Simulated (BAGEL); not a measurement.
# SiCl2OF (SMILES [O][Si](F)(Cl)Cl) at UHF/6-31G(d) (density fitting with qzvpp-jkfit, spherical functions)

What is the vertical ionisation energy of SiCl2OF at UHF/6-31G* (density fitting with qzvpp-jkfit, spherical functions)? 

The calculation is run with BAGEL 1.2.2.

5 further runs of the same task are left out: 4 that didn't finish, 1 set aside as unsound or not needed.

**1. The molecule**

The species is SiCl2OF (5 atoms), meant as a doublet with charge 0. As SMILES, `[O][Si](F)(Cl)Cl`. The coordinates come from a PBE0-D4/def2-TZVP relaxation.

Bond lengths: O1–Si2 1.643 Å, Si2–F3 1.574 Å, Si2–Cl4 2.012 Å, Si2–Cl5 2.011 Å. Angles: O1–Si2–F3 113.3°, O1–Si2–Cl4 105.6°, O1–Si2–Cl5 107.2°, F3–Si2–Cl4 108.3°, F3–Si2–Cl5 107.9°, Cl4–Si2–Cl5 114.8°.

**2. A single-point energy at UHF/6-31G(d) (density fitting with qzvpp-jkfit, spherical functions)**

Contents of job.json:

```json
{ "bagel": [

{
  "title": "molecule",
  "basis": "6-31gs.json",
  "df_basis": "qzvpp-jkfit",
  "angstrom": true,
  "geometry": [
    { "atom": "O", "xyz": [       1.205200,      -1.120900,       0.351000 ] },
    { "atom": "Si", "xyz": [       0.002000,      -0.037300,       0.071900 ] },
    { "atom": "F", "xyz": [      -0.944500,       0.175500,       1.311100 ] },
    { "atom": "Cl", "xyz": [      -1.088600,      -0.815800,      -1.428500 ] },
    { "atom": "Cl", "xyz": [       0.875700,       1.725000,      -0.347000 ] }
  ]
},

{ "title": "uhf", "nopen": 1 },

{ "title": "print", "file": "orbitals.molden", "orbitals": true }

]}
```

The basis set 6-31G* is read from a file made from the Basis Set Exchange's data (not shown).

Command:

```
$ BAGEL_NUM_THREADS=1 BAGEL job.json > job.out
```

The program printed (excerpt; [...] marks lines left out):

```text
* using 1 threads per process

  ===============================================================
  ===============================================================

  *** Geometry ***

  { "atom" : "O", "xyz" : [      2.277498,     -2.118194,      0.663294 ] },
  { "atom" : "Si", "xyz" : [      0.003779,     -0.070487,      0.135871 ] },
  { "atom" : "F", "xyz" : [     -1.784846,      0.331647,      2.477620 ] },
  { "atom" : "Cl", "xyz" : [     -2.057156,     -1.541639,     -2.699474 ] },
  { "atom" : "Cl", "xyz" : [      1.654833,      3.259778,     -0.655735 ] },

  Number of auxiliary basis functions:      538

  Since a DF basis is specified, we compute 2- and 3-index integrals:
    o Being stored without compression. Storage requirement is 0.029 GB

  Number of basis functions:       82
  Number of electrons      :       65

    * METHOD: MOLECULE                             0.30

  *** Open-shell HF ***

  === Nuclear Repulsion ===
   367.6226267336

      * DIIS with orbital gradients will be used.

  === UHF iteration (6-31gs.json) ===
      0      -1381.77515250          0.05020242           0.24
      1      -1381.77616862          0.05656748           0.25
      2      -1381.75810688          0.05235895           0.24
      3      -1382.29487100          0.00844345           0.24
      4      -1382.32641396          0.00368899           0.17
      5      -1382.33603290          0.00117072           0.24
      6      -1382.33754918          0.00041411           0.24
      7      -1382.33766035          0.00015135           0.24
      8      -1382.33769152          0.00003744           0.22
      9      -1382.33769872          0.00002114           0.18
     10      -1382.33770115          0.00001506           0.24
     11      -1382.33770193          0.00001220           0.24
     12      -1382.33770227          0.00000927           0.24
     13      -1382.33770247          0.00000758           0.21
     14      -1382.33770278          0.00000695           0.20
     15      -1382.33770294          0.00000674           0.24
     16      -1382.33770304          0.00000663           0.25
     17      -1382.33770317          0.00000649           0.24
     18      -1382.33770365          0.00000603           0.20
     19      -1382.33770431          0.00000536           0.23
     20      -1382.33770506          0.00000462           0.25
     21      -1382.33770551          0.00000406           0.25
     22      -1382.33770580          0.00000342           0.21
     23      -1382.33770594          0.00000271           0.17
     24      -1382.33770611          0.00000163           0.24
     25      -1382.33770617          0.00000108           0.25
     26      -1382.33770619          0.00000091           0.25
[... 10 lines of this table left out ...]
     37      -1382.33770624          0.00000008           0.21
     38      -1382.33770624          0.00000007           0.22
     39      -1382.33770624          0.00000006           0.25
     40      -1382.33770624          0.00000005           0.25
     41      -1382.33770624          0.00000004           0.25
     42      -1382.33770624          0.00000004           0.18
     43      -1382.33770624          0.00000004           0.24
     44      -1382.33770624          0.00000004           0.25
     45      -1382.33770624          0.00000003           0.25
     46      -1382.33770624          0.00000002           0.23
     47      -1382.33770624          0.00000001           0.19
     48      -1382.33770624          0.00000001           0.25
     49      -1382.33770624          0.00000001           0.25
    * SCF iteration converged.

    * S^2 (UHF) is 0.7555

    * Permanent dipole moment:
           (    0.049318,    -0.096055,     0.074972) a.u.

    * METHOD: UHF                                 11.68

    * METHOD: PRINT                                0.01

  ===============================================================
```

Wall time 12 s (1 thread of Arm Neoverse V2, shared host); peak memory 0.13 GiB.

**3. The singlet cation at the same level**

Contents of job.json:

```json
{ "bagel" : [

{
  "title" : "molecule",
  "basis" : "6-31gs.json",
  "df_basis" : "qzvpp-jkfit",
  "angstrom" : true,
  "geometry" : [
    { "atom" : "O", "xyz" : [    1.205200,   -1.120900,    0.351000 ] },
    { "atom" : "Si", "xyz" : [    0.002000,   -0.037300,    0.071900 ] },
    { "atom" : "F", "xyz" : [   -0.944500,    0.175500,    1.311100 ] },
    { "atom" : "Cl", "xyz" : [   -1.088600,   -0.815800,   -1.428500 ] },
    { "atom" : "Cl", "xyz" : [    0.875700,    1.725000,   -0.347000 ] }
  ]
},
{
  "title" : "hf",
  "charge" : 1
},
{
  "title" : "print",
  "file" : "orbitals.molden",
  "orbitals" : true
}

]}
```

The basis set 6-31G* is read from a file made from the Basis Set Exchange's data (not shown).

Command:

```
$ BAGEL_NUM_THREADS=1 BAGEL job.json > job.out
```

The program printed:

```text
* using 1 threads per process

  ===============================================================
  ===============================================================

  *** Geometry ***

  { "atom" : "O", "xyz" : [      2.277498,     -2.118194,      0.663294 ] },
  { "atom" : "Si", "xyz" : [      0.003779,     -0.070487,      0.135871 ] },
  { "atom" : "F", "xyz" : [     -1.784846,      0.331647,      2.477620 ] },
  { "atom" : "Cl", "xyz" : [     -2.057156,     -1.541639,     -2.699474 ] },
  { "atom" : "Cl", "xyz" : [      1.654833,      3.259778,     -0.655735 ] },

  Number of auxiliary basis functions:      538

  Since a DF basis is specified, we compute 2- and 3-index integrals:
    o Being stored without compression. Storage requirement is 0.029 GB

  Number of basis functions:       82
  Number of electrons      :       65

    * METHOD: MOLECULE                             0.30

  *** RHF ***

  === Nuclear Repulsion ===
   367.6226267336

      * DIIS with orbital gradients will be used.

  === RHF iteration (6-31gs.json) ===
      0      -1381.18249571          0.02736326           0.12
      1      -1380.73291463          0.03925720           0.09
      2      -1381.72491056          0.00457835           0.09
      3      -1381.74124217          0.00639146           0.12
      4      -1381.76527172          0.00353004           0.12
      5      -1381.78370104          0.00119043           0.12
      6      -1381.78861761          0.00039144           0.12
      7      -1381.78918906          0.00020157           0.12
      8      -1381.78948273          0.00009866           0.12
      9      -1381.78953507          0.00004543           0.12
     10      -1381.78954531          0.00002877           0.10
     11      -1381.78954809          0.00001302           0.08
     12      -1381.78954874          0.00000943           0.11
     13      -1381.78954909          0.00000749           0.12
     14      -1381.78954933          0.00000695           0.12
     15      -1381.78954952          0.00000672           0.12
     16      -1381.78954992          0.00000630           0.12
     17      -1381.78955095          0.00000537           0.12
     18      -1381.78955192          0.00000382           0.12
     19      -1381.78955243          0.00000294           0.10
     20      -1381.78955257          0.00000233           0.08
     21      -1381.78955265          0.00000177           0.08
     22      -1381.78955269          0.00000116           0.08
     23      -1381.78955270          0.00000070           0.11
     24      -1381.78955271          0.00000053           0.12
     25      -1381.78955271          0.00000038           0.12
     26      -1381.78955271          0.00000034           0.12
     27      -1381.78955271          0.00000031           0.12
     28      -1381.78955271          0.00000029           0.12
     29      -1381.78955271          0.00000027           0.12
     30      -1381.78955271          0.00000026           0.12
     31      -1381.78955271          0.00000023           0.09
     32      -1381.78955271          0.00000020           0.08
     33      -1381.78955271          0.00000017           0.11
     34      -1381.78955272          0.00000013           0.12
     35      -1381.78955272          0.00000009           0.12
     36      -1381.78955272          0.00000006           0.12
     37      -1381.78955272          0.00000004           0.12
     38      -1381.78955272          0.00000003           0.12
     39      -1381.78955272          0.00000003           0.12
     40      -1381.78955272          0.00000002           0.11
     41      -1381.78955272          0.00000002           0.08
     42      -1381.78955272          0.00000002           0.09
     43      -1381.78955272          0.00000002           0.12
     44      -1381.78955272          0.00000002           0.12
     45      -1381.78955272          0.00000002           0.12
     46      -1381.78955272          0.00000001           0.12
     47      -1381.78955272          0.00000001           0.12
    * SCF iteration converged.

    * Permanent dipole moment:
           (   -0.892146,     0.761524,     0.050415) a.u.

    * METHOD: HF                                   5.57

    * METHOD: PRINT                                0.01

  ===============================================================
```

Run time: 6.3 s. Hardware: 1 thread of Arm Neoverse V2, shared host; peak memory 0.13 GiB.

**4. Summary of results**

At UHF/6-31G* (density fitting with qzvpp-jkfit, spherical functions):

| quantity | value |
| --- | --- |
| doublet SiCl2OF: total energy | -1382.33771 Eh |
| doublet SiCl2OF: dipole moment | 0.33 D |
| doublet SiCl2OF: ⟨S²⟩ | 0.755 |
| singlet cation: total energy | -1381.78955 Eh |
| singlet cation: HOMO energy | -19.30 eV |
| singlet cation: LUMO energy | -11.97 eV |
| singlet cation: HOMO–LUMO gap | 7.33 eV |
| vertical ionisation energy (to the singlet cation) | 14.916 eV |

**Reading.** The vertical ionisation energy comes to 14.92 eV (344 kcal/mol). Only the singlet of the ionised species was computed; a triplet could lie lower.
